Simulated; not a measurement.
# CaBi2: one candidate of a structure search, part 2 of 2

Where does this trial cell of CaBi2 go when cell and atoms are let free?

DFT PBE, scalar-relativistic, plane waves, PAW.

## (4) Full relaxation

The end of the coarse run is made exact in the group found at a tolerance of 0.06 Å and reduced to its primitive cell.

The input, input.yaml:

```yaml
crystal:
  lattice:
    - [0.0, 3.8575839721, 3.8575839721]
    - [3.8575839721, 0.0, 3.8575839721]
    - [3.8575839721, 3.8575839721, 0.0]
  atoms:
    - { symbol: Ca, position: [0.75, 0.75, 0.75] }
    - { symbol: Bi, position: [0.5, 0.5, 0.5] }
    - { symbol: Bi, position: [0.25, 0.25, 0.25] }
basis:
  ecutwfc: 420
kpoints:
  mp_grid: { grid: [10, 10, 10] }
hamiltonian:
  xc: pbe
scf:
  occupations: { method: gaussian, width: 0.1 }
output:
  forces: true
  stress: true
  eigenvalues: true
relax:
  adjacent_minimum: "off"
  f_tol: 0.01
  max_steps: 80
  cell: { stress_tol: 0.05 }
```

On the command line:

```console
dft run input.yaml --threads 1 --pin off --max-ram 2048MiB --backend cpu --events-out ev --progress --plain --runs-dir out
```

Output, cut to the lines that bear on the results:

```text
Warning: RAYON_NUM_THREADS=1 ignored (pool sized by the plan → 1); use --threads N
[...]
Pseudopotentials: kind: paw
Pseudopotential: Ca, paw, valence charge 10, recommended cutoff 420 eV (normal), Ca.paw
Pseudopotential: Bi, paw, valence charge 15, recommended cutoff 420 eV (normal), Bi.paw
Functional definition: PBE
[...]
Crystal: 3 atoms, lattice volume = 114.809 Å³
Basis set: ecut = 420 eV, 2229 PW (Γ), exchange–correlation on 80×80×80 points (8 copies of the dense FFT grid, shifted against one another)
Bands: 24, of which v1, the nominal top of the filled ones, is band 20 counted from 1 (19 counted from 0)
Symmetry: 24 space group operations
Space group: F-43m (ITA 216), of the structure as read, at distance tolerance 4.9e-5 Å
k-points: 47 of 1000 (time reversal used)
[...]
  atom   2  Bi    -0.00000000    -0.00000000    -0.00000000
  atom   3  Bi     0.00000000     0.00000000     0.00000000
[...]
--- Stress (GPa, compression-positive) ---
       -0.008315      -0.000000      -0.000000
       -0.000000      -0.008315      -0.000000
       -0.000000      -0.000000      -0.008315
  P = ⅓ Tr σ = -0.0083 GPa (-0.083 kbar)
--- Band table (eV; the first three rows and the last of 47) ---
[... band rows left out ...]
[...]
--- Relaxed structure (2 steps of the walk, 2 accepted, 1 SCFs on fresh bases) ---
  F+E_penalty+E_count = -26610.82240171 eV   max|allowed force component| = 1.326e-16 eV/Å   (the final SCF, on the basis selected at the relaxed cell)
  cell:  # Å, volume = 114.2720 Å³
    - [-2.0381488131582358e-34, 3.8515589900584044, 3.8515589900584044]
    - [3.8515589900584044, 4.585834829606031e-34, 3.8515589900584044]
    - [3.8515589900584044, 3.8515589900584044, 7.643058049343385e-34]
  atoms:
    - { symbol: Ca, position: [0.75, 0.75, 0.75] }
    - { symbol: Bi, position: [0.5, 0.5, 0.5] }
    - { symbol: Bi, position: [0.25, 0.25, 0.25] }
```

Run time: 35 s. Hardware: 1 thread of Arm Neoverse V2, shared host; peak memory 0.4 GiB.

Step by step:

| step | E - E(step 1) (eV/cell) | largest force component (eV/Å) | pressure (GPa) | volume (Å³) |
| --- | --- | --- | --- | --- |
| 1 | 0.0000 | 0.0000 | -0.16 | 114.81 |
| 2 | -0.0003 | 0.0000 | -0.01 | 114.27 |
| 3 | -0.0003 | 0.0000 | -0.01 | 114.27 |

Step 1 is the start. Step 3 repeats the geometry before it on a plane-wave basis chosen anew for that cell, so its energy need not be comparable with the rows above.

Lengths and angles in the start's conventional setting:

|  | before | after | change |
| --- | --- | --- | --- |
| a (Å) | 7.715 | 7.703 | -0.2 % |
| b (Å) | 7.715 | 7.703 | -0.2 % |
| c (Å) | 7.715 | 7.703 | -0.2 % |
| volume (Å³/atom) | 38.27 | 38.09 | -0.5 % |
| shortest distance (Å) | 3.341 | 3.336 | -0.2 % |
| space group (0.01 Å) | F-43m | F-43m | same |

The run keeps the 24 symmetry operations of the start, so it could not have lowered the symmetry.

## (5) Results

The summary covers parts 1 to 2. Changes of volume or cell count from the first structure of part 1.

| quantity | value |
| --- | --- |
| symmetry at the end (tolerance 0.05 Å) | space group F-43m (No. 216) |
| conventional cell | a = 7.703 Å, b = 7.703 Å, c = 7.703 Å, α = 90.00°, β = 90.00°, γ = 90.00° |
| volume | 38.09 Å³/atom |
| energy over the elements | -0.29 eV/atom |
| gap on the mesh | none (metal) |

The space group F-43m (No. 216) is kept, and the volume per atom grows by 13.6 % from the first guess. A negative formation energy is needed for stability but isn't enough; other structures and compounds were not set against it here. No finished test with a distortion of lower symmetry is shown, so the end may be a saddle point. The runs treat Bi without spin-orbit coupling.
